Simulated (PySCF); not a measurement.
# C3H10AlN: core binding energies at several levels of theory

How much do the core binding energies of C3H10AlN (`[NH3+][AlH2-][CH]1CC1`) depend on the level of theory, and what does each level cost?

Programs: PySCF 2.14.0, with density-fitted response routines of our own. Each step states its level of theory. These are calculated values for one molecule in the gas phase, unless marked as measured. Atoms are numbered from 0 throughout.

### 1 The molecule as given

15 atoms, charge 0, multiplicity 1; geometry from: GFN2-xTB. The atoms were then displaced at random by about 0.01 Å, so the start is not that level's minimum.

Bonds of the start (Å): N0–Al1 2.08, Al1–C2 2.00, C2–C3 1.47, C3–C4 1.48, C4–C2 1.50, N0–H5 0.98, N0–H6 1.02, N0–H7 1.03, Al1–H8 1.59, Al1–H9 1.56, C2–H10 1.09, C3–H11 1.10, C3–H12 1.09, C4–H13 1.09, C4–H14 1.08.

### 2 Optimising the geometry at PBE0-D3(BJ)/def2-SVP

The job: settings as JSON, then the geometry in Å.

```
{"job": {"xc": "PBE0", "basis": "def2-SVP", "d3": "d3bj", "grid": 1, "shake": 0.01, "kind": "geom"}, "charge": 0, "multiplicity": 1}
N      2.526200     0.033070     0.232860
Al     0.574700     0.688700     0.551610
C     -0.572260    -0.674580    -0.351580
C     -1.893870    -0.567350     0.291370
C     -1.694730     0.055010    -1.037360
H      2.663370    -0.869980     0.596870
H      2.745860     0.054370    -0.761810
H      3.148760     0.709210     0.696350
H      0.616220     0.713690     2.139000
H      0.688900     2.088900    -0.136480
H     -0.381070    -1.661130    -0.767490
H     -2.549920    -1.447400     0.351040
H     -2.068010     0.097760     1.142810
H     -1.656860     1.148710    -1.055490
H     -2.162640    -0.386350    -1.898960
```

The run is started by

```bash
$ OMP_NUM_THREADS=1 python probes_run.py task.json out
```

One launch serves the whole session: the jobs run in the order shown.

Output:

```text
step   0  E = -416.97378456  max force = 0.044472
step   1  E = -416.98173136  max force = 0.006756
step   2  E = -416.98294097  max force = 0.005658
step   3  E = -416.98357166  max force = 0.003815
step   4  E = -416.98376329  max force = 0.002075
step   5  E = -416.98386288  max force = 0.001302
step   6  E = -416.98397205  max force = 0.002333
step   7  E = -416.98428646  max force = 0.006023
step   8  E = -416.98480399  max force = 0.011692
step   9  E = -416.98538561  max force = 0.009902
step  10  E = -416.98721019  max force = 0.005552
step  11  E = -416.98746358  max force = 0.002678
step  12  E = -416.98751666  max force = 0.001746
step  13  E = -416.98765209  max force = 0.000840
step  14  E = -416.98768473  max force = 0.000571
step  15  E = -416.98769696  max force = 0.000446
optimisation converged
```

Run time: 84 s. Hardware: 1 thread of Arm Neoverse V1, shared host; peak memory 0.53 GiB.

Step by step:

| step | energy from step 0 (eV) | largest force component (eV/Å) |
| --- | --- | --- |
| 0 | 0.0000 | 2.2868 |
| 1 | -0.2162 | 0.3474 |
| 2 | -0.2492 | 0.2909 |
| 3 | -0.2663 | 0.1962 |
| 4 | -0.2715 | 0.1067 |
| 5 | -0.2742 | 0.0670 |
| 6 | -0.2772 | 0.1200 |
| 7 | -0.2858 | 0.3097 |
| 8 | -0.2999 | 0.6012 |
| 9 | -0.3157 | 0.5092 |
| 10 | -0.3653 | 0.2855 |
| 11 | -0.3722 | 0.1377 |
| 12 | -0.3737 | 0.0898 |
| 13 | -0.3774 | 0.0432 |
| 14 | -0.3782 | 0.0294 |
| 15 | -0.3786 | 0.0229 |

Distances of close pairs at the start and the end, largest changes first:

| bond | before (Å) | after (Å) | change (Å) |
| --- | --- | --- | --- |
| Al1–H9 | 1.564 | 1.611 | +0.047 |
| C2–C3 | 1.474 | 1.513 | +0.039 |
| N0–H5 | 0.983 | 1.021 | +0.038 |
| Al1–C2 | 1.997 | 1.969 | -0.028 |
| C4–H14 | 1.075 | 1.095 | +0.020 |
| Al1–H8 | 1.588 | 1.608 | +0.020 |
| C2–C4 | 1.504 | 1.520 | +0.016 |
| C2–H10 | 1.088 | 1.099 | +0.011 |

The next job starts from the end point, and lists it.

| at the end point | value |
| --- | --- |
| point group (found at 0.08 Å tolerance) | C1 |
| rotational constants (GHz, main isotopes) | 6.779, 2.269, 1.900 |
| dipole moment (D) | 5.36 |

### 3 X-ray photoelectron lines: SCAN, X2C

The job: settings as JSON, then the geometry in Å.

```
{"job": {"kind": "xps"}, "charge": 0, "multiplicity": 1}
N      2.201140     0.292020    -0.184454
Al     0.652471     0.428917     1.186860
C     -0.665842    -0.691491     0.246882
C     -2.092500    -0.219272     0.072254
C     -1.182305    -0.237155    -1.108959
H      2.566576    -0.659636    -0.241233
H      1.839946     0.532381    -1.109355
H      2.986243     0.913104     0.014565
H      1.394076    -0.132577     2.498250
H      0.353743     2.008615     1.083774
H     -0.583642    -1.783760     0.333664
H     -2.897161    -0.960261     0.107757
H     -2.375694     0.753821     0.488325
H     -0.849165     0.728308    -1.511496
H     -1.363604    -0.989982    -1.883520
```

Level: delta-SCF UKS SCAN, pcX-2 on the ionised atom, pcseg-1 elsewhere, spin-free X2C.

Output:

```text
ground state, core basis on atom 0 (N), 155 functions
  cycle   1  E = -417.76912219  |g| = 5.52e-01
  cycle   2  E = -417.69039993  |g| = 7.83e-01
  cycle   3  E = -417.85482479  |g| = 6.47e-02
  cycle   4  E = -417.85611614  |g| = 1.83e-02
  cycle   5  E = -417.85617558  |g| = 1.12e-02
  cycle   6  E = -417.85620562  |g| = 1.38e-03
  cycle   7  E = -417.85620612  |g| = 4.47e-04
  E(ground) = -417.89459598 Eh
hole in N 1s of atom 0
  cycle   1  E = -402.19951945  |g| = 1.85e+00
  cycle   2  E = -393.11288491  |g| = 3.55e+00
  cycle   3  E = -402.31153034  |g| = 9.53e-01
  cycle   4  E = -402.74200201  |g| = 5.03e-01
  cycle   5  E = -402.87298673  |g| = 8.69e-02
  cycle   6  E = -402.87614705  |g| = 3.83e-02
  cycle   7  E = -402.87683210  |g| = 1.41e-02
  cycle   8  E = -402.87693895  |g| = 1.90e-03
  cycle   9  E = -402.87694241  |g| = 7.79e-04
  cycle  10  E = -402.87694278  |g| = 2.23e-04
  E(ion) = -402.91480087 Eh   <S^2> = 0.7642   hole on atom = 1.000   binding energy = 407.621 eV
ground state, core basis on atom 1 (Al), 166 functions
  cycle   1  E = -417.91408227  |g| = 2.41e-01
  cycle   2  E = -417.91419708  |g| = 3.95e-02
  cycle   3  E = -417.91422760  |g| = 2.47e-02
  cycle   4  E = -417.91429028  |g| = 6.54e-03
  cycle   5  E = -417.91430314  |g| = 4.71e-04
  E(ground) = -417.91850193 Eh
hole in Al 1s of atom 1
  cycle   1  E = -359.38352259  |g| = 3.97e+00
  cycle   2  E = -359.71251720  |g| = 1.93e+00
  cycle   3  E = -360.23569971  |g| = 5.07e-01
  cycle   4  E = -360.35155364  |g| = 2.63e-01
  cycle   5  E = -360.38940364  |g| = 7.02e-02
  cycle   6  E = -360.39194653  |g| = 1.76e-02
  cycle   7  E = -360.39207957  |g| = 8.73e-03
  cycle   8  E = -360.39211391  |g| = 2.52e-03
  cycle   9  E = -360.39211742  |g| = 5.77e-04
  cycle  10  E = -360.39211889  |g| = 1.76e-04
  E(ion) = -360.40017577 Eh   <S^2> = 0.7521   hole on atom = 1.000   binding energy = 1565.153 eV
hole in Al 2p of atom 1
  cycle   1  E = -414.72085025  |g| = 1.07e+00
  cycle   2  E = -414.73252255  |g| = 8.76e-01
  cycle   3  E = -414.98123010  |g| = 1.91e-01
  cycle   4  E = -414.99970240  |g| = 8.74e-02
  cycle   5  E = -415.00326046  |g| = 2.91e-02
  cycle   6  E = -415.00372854  |g| = 6.04e-03
  cycle   7  E = -415.00374165  |g| = 3.76e-03
  cycle   8  E = -415.00374845  |g| = 6.67e-04
  cycle   9  E = -415.00374902  |g| = 2.07e-04
  E(ion) = -415.01556430 Eh   <S^2> = 0.7515   hole on atom = 1.003   binding energy = 78.993 eV
  2p3/2 = 78.635 eV   2p1/2 = 79.130 eV
ground state, core basis on atom 2 (C), 155 functions
  cycle   1  E = -417.84590006  |g| = 5.86e-02
  cycle   2  E = -417.84588303  |g| = 2.00e-02
  cycle   3  E = -417.84585667  |g| = 2.22e-02
  cycle   4  E = -417.84597987  |g| = 2.37e-03
  cycle   5  E = -417.84598103  |g| = 4.29e-04
  E(ground) = -417.88633832 Eh
hole in C 1s of atom 2
  cycle   1  E = -406.64009973  |g| = 1.52e+00
  cycle   2  E = -405.77188171  |g| = 1.95e+00
  cycle   3  E = -407.16621179  |g| = 3.67e-01
  cycle   4  E = -407.21670644  |g| = 1.27e-01
  cycle   5  E = -407.22319567  |g| = 4.83e-02
  cycle   6  E = -407.22436390  |g| = 7.73e-03
  cycle   7  E = -407.22440830  |g| = 3.05e-03
  cycle   8  E = -407.22441717  |g| = 1.70e-03
  cycle   9  E = -407.22441979  |g| = 1.09e-03
  cycle  10  E = -407.22442008  |g| = 3.02e-04
  E(ion) = -407.26425494 Eh   <S^2> = 0.7722   hole on atom = 1.000   binding energy = 289.042 eV
ground state, core basis on atom 3 (C), 155 functions
  cycle   1  E = -417.84557626  |g| = 5.69e-02
  cycle   2  E = -417.84552476  |g| = 2.03e-02
  cycle   3  E = -417.84547917  |g| = 2.42e-02
  cycle   4  E = -417.84562877  |g| = 7.98e-04
  cycle   5  E = -417.84562889  |g| = 2.69e-04
  E(ground) = -417.88557770 Eh
hole in C 1s of atom 3
  cycle   1  E = -406.61753988  |g| = 1.51e+00
  cycle   2  E = -405.84346444  |g| = 1.90e+00
  cycle   3  E = -407.13797089  |g| = 3.48e-01
  cycle   4  E = -407.18355453  |g| = 1.07e-01
  cycle   5  E = -407.18778745  |g| = 4.79e-02
  cycle   6  E = -407.18893998  |g| = 9.25e-03
  cycle   7  E = -407.18898782  |g| = 4.08e-03
  cycle   8  E = -407.18899927  |g| = 2.28e-03
  cycle   9  E = -407.18900217  |g| = 1.10e-03
  cycle  10  E = -407.18900294  |g| = 2.16e-04
  E(ion) = -407.22844626 Eh   <S^2> = 0.7715   hole on atom = 1.000   binding energy = 289.995 eV
```

It took 38 s on 1 thread of Arm Neoverse V1, shared host; peak memory 0.59 GiB.

Binding energies by hole, beside the orbital energy of the ground state; the difference holds orbital relaxation and, for a density functional, its self-interaction error:

| hole | stands for | environment | ΔSCF (eV; 2p as the shell's mean) | −ε (eV) | ⟨S²⟩ |
| --- | --- | --- | --- | --- | --- |
| N1s on N0 | N0 | donor nitrogen of a Lewis adduct | 407.62 | 387.9 | 0.764 |
| Al1s on Al1 | Al1 | aluminium bonded to C, N, 2 H | 1565.15 | 1516.6 | 0.752 |
| Al2p on Al1 | Al1 | aluminium bonded to C, N, 2 H | 78.80 | 69.2 | 0.751 |
| C1s on C2 | C2 | three-membered-ring carbon | 289.04 | 272.6 | 0.772 |
| C1s on C3 | C3, C4 | three-membered-ring carbon | 290.00 | 273.2 | 0.771 |

Each hole run stands for the others of its class of like atoms.

With the spin-orbit splitting: Al1 2p3/2 78.63, 2p1/2 79.13 eV. The table gives each 2p level as the mean over the whole 2p shell (two parts 2p3/2, one part 2p1/2), which differs a little from the single hole in the log.

### 4 Core holes by ΔSCF: B3LYP, X2C

Settings changed since step 3:

```diff
@@ -1,2 +1,2 @@
-{"job": {"kind": "xps"}, "charge": 0, "multiplicity": 1}
+{"job": {"kind": "xps", "xc": "B3LYP"}, "charge": 0, "multiplicity": 1}
 N      2.201140     0.292020    -0.184454
```

Level: delta-SCF UKS B3LYP, pcX-2 on the ionised atom, pcseg-1 elsewhere, spin-free X2C.

Output:

```text
ground state, core basis on atom 0 (N), 155 functions
  cycle   1  E = -417.93172671  |g| = 4.74e-01
  cycle   2  E = -417.89968857  |g| = 6.12e-01
  cycle   3  E = -417.99474350  |g| = 5.15e-02
  cycle   4  E = -417.99549267  |g| = 1.24e-02
  cycle   5  E = -417.99551935  |g| = 7.33e-03
  cycle   6  E = -417.99553305  |g| = 7.44e-04
  cycle   7  E = -417.99553351  |g| = 1.66e-04
  E(ground) = -417.99542391 Eh
hole in N 1s of atom 0
  cycle   1  E = -402.34693120  |g| = 1.86e+00
  cycle   2  E = -398.65487287  |g| = 2.91e+00
  cycle   3  E = -402.67623904  |g| = 7.49e-01
  cycle   4  E = -402.92927315  |g| = 4.10e-01
  cycle   5  E = -403.01512773  |g| = 6.82e-02
  cycle   6  E = -403.01705170  |g| = 2.11e-02
  cycle   7  E = -403.01723629  |g| = 9.60e-03
  cycle   8  E = -403.01728406  |g| = 1.50e-03
  cycle   9  E = -403.01728592  |g| = 6.39e-04
  cycle  10  E = -403.01728645  |g| = 2.07e-04
  E(ion) = -403.01703084 Eh   <S^2> = 0.7585   hole on atom = 1.000   binding energy = 407.583 eV
ground state, core basis on atom 1 (Al), 166 functions
  cycle   1  E = -418.02827071  |g| = 1.38e-01
  cycle   2  E = -418.02834801  |g| = 3.46e-02
  cycle   3  E = -418.02838109  |g| = 2.31e-02
  cycle   4  E = -418.02846307  |g| = 6.79e-03
  cycle   5  E = -418.02847336  |g| = 2.77e-04
  E(ground) = -418.02856693 Eh
hole in Al 1s of atom 1
  cycle   1  E = -359.52582220  |g| = 4.02e+00
  cycle   2  E = -359.97572206  |g| = 1.86e+00
  cycle   3  E = -360.46035302  |g| = 4.09e-01
  cycle   4  E = -360.52638620  |g| = 1.97e-01
  cycle   5  E = -360.54750252  |g| = 4.47e-02
  cycle   6  E = -360.54857102  |g| = 6.28e-03
  cycle   7  E = -360.54858814  |g| = 3.06e-03
  cycle   8  E = -360.54859249  |g| = 6.51e-04
  cycle   9  E = -360.54859326  |g| = 1.36e-04
  E(ion) = -360.54869277 Eh   <S^2> = 0.7517   hole on atom = 1.000   binding energy = 1564.107 eV
hole in Al 2p of atom 1
  cycle   1  E = -414.84258889  |g| = 1.08e+00
  cycle   2  E = -414.91841322  |g| = 8.01e-01
  cycle   3  E = -415.11363990  |g| = 1.25e-01
  cycle   4  E = -415.12090156  |g| = 6.47e-02
  cycle   5  E = -415.12299382  |g| = 1.57e-02
  cycle   6  E = -415.12313710  |g| = 1.55e-03
  cycle   7  E = -415.12313795  |g| = 9.10e-04
  cycle   8  E = -415.12313827  |g| = 2.80e-04
  E(ion) = -415.12324862 Eh   <S^2> = 0.7514   hole on atom = 1.003   binding energy = 79.058 eV
  2p3/2 = 78.819 eV   2p1/2 = 79.254 eV
ground state, core basis on atom 2 (C), 155 functions
  cycle   1  E = -417.98611408  |g| = 4.40e-02
  cycle   2  E = -417.98609052  |g| = 2.10e-02
  cycle   3  E = -417.98613154  |g| = 1.73e-02
  cycle   4  E = -417.98620554  |g| = 1.54e-03
  cycle   5  E = -417.98620653  |g| = 2.01e-04
  E(ground) = -417.98616484 Eh
hole in C 1s of atom 2
  cycle   1  E = -406.78539429  |g| = 1.52e+00
  cycle   2  E = -406.06921367  |g| = 1.89e+00
  cycle   3  E = -407.32419748  |g| = 2.95e-01
  cycle   4  E = -407.35725680  |g| = 9.37e-02
  cycle   5  E = -407.36102219  |g| = 2.97e-02
  cycle   6  E = -407.36147038  |g| = 2.89e-03
  cycle   7  E = -407.36147701  |g| = 1.25e-03
  cycle   8  E = -407.36147853  |g| = 7.71e-04
  cycle   9  E = -407.36147907  |g| = 2.88e-04
  E(ion) = -407.36152632 Eh   <S^2> = 0.7610   hole on atom = 1.000   binding energy = 289.111 eV
ground state, core basis on atom 3 (C), 155 functions
  cycle   1  E = -417.98592812  |g| = 4.37e-02
  cycle   2  E = -417.98588121  |g| = 2.21e-02
  cycle   3  E = -417.98592852  |g| = 1.67e-02
  cycle   4  E = -417.98599581  |g| = 8.15e-04
  cycle   5  E = -417.98599612  |g| = 2.82e-04
  E(ground) = -417.98574964 Eh
hole in C 1s of atom 3
  cycle   1  E = -406.76106527  |g| = 1.52e+00
  cycle   2  E = -406.15464865  |g| = 1.82e+00
  cycle   3  E = -407.29283612  |g| = 2.79e-01
  cycle   4  E = -407.32245267  |g| = 7.78e-02
  cycle   5  E = -407.32498008  |g| = 2.95e-02
  cycle   6  E = -407.32541752  |g| = 3.84e-03
  cycle   7  E = -407.32542670  |g| = 1.93e-03
  cycle   8  E = -407.32542886  |g| = 9.99e-04
  cycle   9  E = -407.32542996  |g| = 2.13e-04
  E(ion) = -407.32530318 Eh   <S^2> = 0.7607   hole on atom = 1.000   binding energy = 290.086 eV
```

It took 43 s on 1 thread of Arm Neoverse V1, shared host; peak memory 0.65 GiB.

The holes in one table. −ε is the ground-state orbital energy:

| hole | stands for | environment | ΔSCF (eV; 2p as the shell's mean) | −ε (eV) | ⟨S²⟩ |
| --- | --- | --- | --- | --- | --- |
| N1s on N0 | N0 | donor nitrogen of a Lewis adduct | 407.58 | 391.7 | 0.758 |
| Al1s on Al1 | Al1 | aluminium bonded to C, N, 2 H | 1564.11 | 1525.7 | 0.752 |
| Al2p on Al1 | Al1 | aluminium bonded to C, N, 2 H | 78.96 | 71.3 | 0.751 |
| C1s on C2 | C2 | three-membered-ring carbon | 289.11 | 275.9 | 0.761 |
| C1s on C3 | C3, C4 | three-membered-ring carbon | 290.09 | 276.5 | 0.761 |

Each hole run stands for the others of its class of like atoms.

With the spin-orbit splitting: Al1 2p3/2 78.82, 2p1/2 79.25 eV. The table gives each 2p level as the mean over the whole 2p shell (two parts 2p3/2, one part 2p1/2), which differs a little from the single hole in the log.

### 5 Core holes by ΔSCF: PBE0, X2C

Settings changed since step 4:

```diff
@@ -1,2 +1,2 @@
-{"job": {"kind": "xps", "xc": "B3LYP"}, "charge": 0, "multiplicity": 1}
+{"job": {"kind": "xps", "xc": "PBE0"}, "charge": 0, "multiplicity": 1}
 N      2.201140     0.292020    -0.184454
```

Method: delta-SCF UKS PBE0, pcX-2 on the ionised atom, pcseg-1 elsewhere, spin-free X2C.

Output:

```text
ground state, core basis on atom 0 (N), 155 functions
  cycle   1  E = -417.58563568  |g| = 4.11e-01
  cycle   2  E = -417.57756199  |g| = 4.72e-01
  cycle   3  E = -417.63435807  |g| = 4.76e-02
  cycle   4  E = -417.63496511  |g| = 1.07e-02
  cycle   5  E = -417.63498687  |g| = 5.56e-03
  cycle   6  E = -417.63499215  |g| = 7.88e-04
  cycle   7  E = -417.63499317  |g| = 1.37e-04
  E(ground) = -417.63485800 Eh
hole in N 1s of atom 0
  cycle   1  E = -402.00381638  |g| = 1.86e+00
  cycle   2  E = -400.90078935  |g| = 2.12e+00
  cycle   3  E = -402.52792510  |g| = 5.27e-01
  cycle   4  E = -402.63634929  |g| = 2.73e-01
  cycle   5  E = -402.67424030  |g| = 5.68e-02
  cycle   6  E = -402.67569664  |g| = 1.00e-02
  cycle   7  E = -402.67574097  |g| = 5.94e-03
  cycle   8  E = -402.67576016  |g| = 1.25e-03
  cycle   9  E = -402.67576092  |g| = 4.34e-04
  E(ion) = -402.67550549 Eh   <S^2> = 0.7602   hole on atom = 1.000   binding energy = 407.065 eV
ground state, core basis on atom 1 (Al), 166 functions
  cycle   1  E = -417.66741621  |g| = 1.78e-01
  cycle   2  E = -417.66745118  |g| = 2.97e-02
  cycle   3  E = -417.66743005  |g| = 2.84e-02
  cycle   4  E = -417.66758354  |g| = 4.31e-03
  cycle   5  E = -417.66758655  |g| = 2.14e-04
  E(ground) = -417.66773184 Eh
hole in Al 1s of atom 1
  cycle   1  E = -359.19655216  |g| = 4.02e+00
  cycle   2  E = -359.74366068  |g| = 1.74e+00
  cycle   3  E = -360.15765680  |g| = 3.49e-01
  cycle   4  E = -360.20535182  |g| = 1.62e-01
  cycle   5  E = -360.21970990  |g| = 3.39e-02
  cycle   6  E = -360.22030954  |g| = 4.45e-03
  cycle   7  E = -360.22031933  |g| = 1.74e-03
  cycle   8  E = -360.22032065  |g| = 5.26e-04
  cycle   9  E = -360.22032114  |g| = 1.34e-04
  E(ion) = -360.22046222 Eh   <S^2> = 0.7518   hole on atom = 1.000   binding energy = 1563.220 eV
hole in Al 2p of atom 1
  cycle   1  E = -414.49513208  |g| = 1.08e+00
  cycle   2  E = -414.60642032  |g| = 7.36e-01
  cycle   3  E = -414.76809741  |g| = 1.11e-01
  cycle   4  E = -414.77370822  |g| = 5.55e-02
  cycle   5  E = -414.77525350  |g| = 1.30e-02
  cycle   6  E = -414.77534858  |g| = 1.18e-03
  cycle   7  E = -414.77534935  |g| = 6.33e-04
  cycle   8  E = -414.77534979  |g| = 2.65e-04
  E(ion) = -414.77549564 Eh   <S^2> = 0.7518   hole on atom = 1.003   binding energy = 78.702 eV
  2p3/2 = 78.466 eV   2p1/2 = 78.898 eV
ground state, core basis on atom 2 (C), 155 functions
  cycle   1  E = -417.62628412  |g| = 5.95e-02
  cycle   2  E = -417.62627651  |g| = 1.84e-02
  cycle   3  E = -417.62627492  |g| = 1.88e-02
  cycle   4  E = -417.62636299  |g| = 1.15e-03
  cycle   5  E = -417.62636300  |g| = 1.95e-04
  E(ground) = -417.62629460 Eh
hole in C 1s of atom 2
  cycle   1  E = -406.44305300  |g| = 1.52e+00
  cycle   2  E = -405.87967725  |g| = 1.77e+00
  cycle   3  E = -406.98368938  |g| = 2.85e-01
  cycle   4  E = -407.01552147  |g| = 8.26e-02
  cycle   5  E = -407.01847407  |g| = 2.56e-02
  cycle   6  E = -407.01880782  |g| = 3.00e-03
  cycle   7  E = -407.01881747  |g| = 1.32e-03
  cycle   8  E = -407.01881947  |g| = 7.34e-04
  cycle   9  E = -407.01882009  |g| = 3.02e-04
  E(ion) = -407.01881828 Eh   <S^2> = 0.7647   hole on atom = 1.000   binding energy = 288.644 eV
ground state, core basis on atom 3 (C), 155 functions
  cycle   1  E = -417.62572281  |g| = 5.95e-02
  cycle   2  E = -417.62568475  |g| = 2.16e-02
  cycle   3  E = -417.62569497  |g| = 2.02e-02
  cycle   4  E = -417.62579577  |g| = 6.63e-04
  cycle   5  E = -417.62579638  |g| = 2.08e-04
  E(ground) = -417.62555221 Eh
hole in C 1s of atom 3
  cycle   1  E = -406.42111783  |g| = 1.52e+00
  cycle   2  E = -405.96083801  |g| = 1.69e+00
  cycle   3  E = -406.95362083  |g| = 2.69e-01
  cycle   4  E = -406.98190422  |g| = 6.92e-02
  cycle   5  E = -406.98395695  |g| = 2.50e-02
  cycle   6  E = -406.98427605  |g| = 3.67e-03
  cycle   7  E = -406.98428700  |g| = 1.82e-03
  cycle   8  E = -406.98428889  |g| = 1.06e-03
  cycle   9  E = -406.98428990  |g| = 2.28e-04
  E(ion) = -406.98415582 Eh   <S^2> = 0.7642   hole on atom = 1.000   binding energy = 289.567 eV
```

Run time: 42 s. Hardware: 1 thread of Arm Neoverse V1, shared host; peak memory 0.65 GiB.

Binding energies by hole, beside the orbital energy of the ground state; the difference holds orbital relaxation and, for a density functional, its self-interaction error:

| hole | stands for | environment | ΔSCF (eV; 2p as the shell's mean) | −ε (eV) | ⟨S²⟩ |
| --- | --- | --- | --- | --- | --- |
| N1s on N0 | N0 | donor nitrogen of a Lewis adduct | 407.06 | 393.5 | 0.760 |
| Al1s on Al1 | Al1 | aluminium bonded to C, N, 2 H | 1563.22 | 1529.1 | 0.752 |
| Al2p on Al1 | Al1 | aluminium bonded to C, N, 2 H | 78.61 | 72.0 | 0.752 |
| C1s on C2 | C2 | three-membered-ring carbon | 288.64 | 277.3 | 0.765 |
| C1s on C3 | C3, C4 | three-membered-ring carbon | 289.57 | 277.9 | 0.764 |

Each hole run stands for the others of its class of like atoms.

With the spin-orbit splitting: Al1 2p3/2 78.47, 2p1/2 78.90 eV. The table gives each 2p level as the mean over the whole 2p shell (two parts 2p3/2, one part 2p1/2), which differs a little from the single hole in the log.

(Continued in part 2 of 3.)
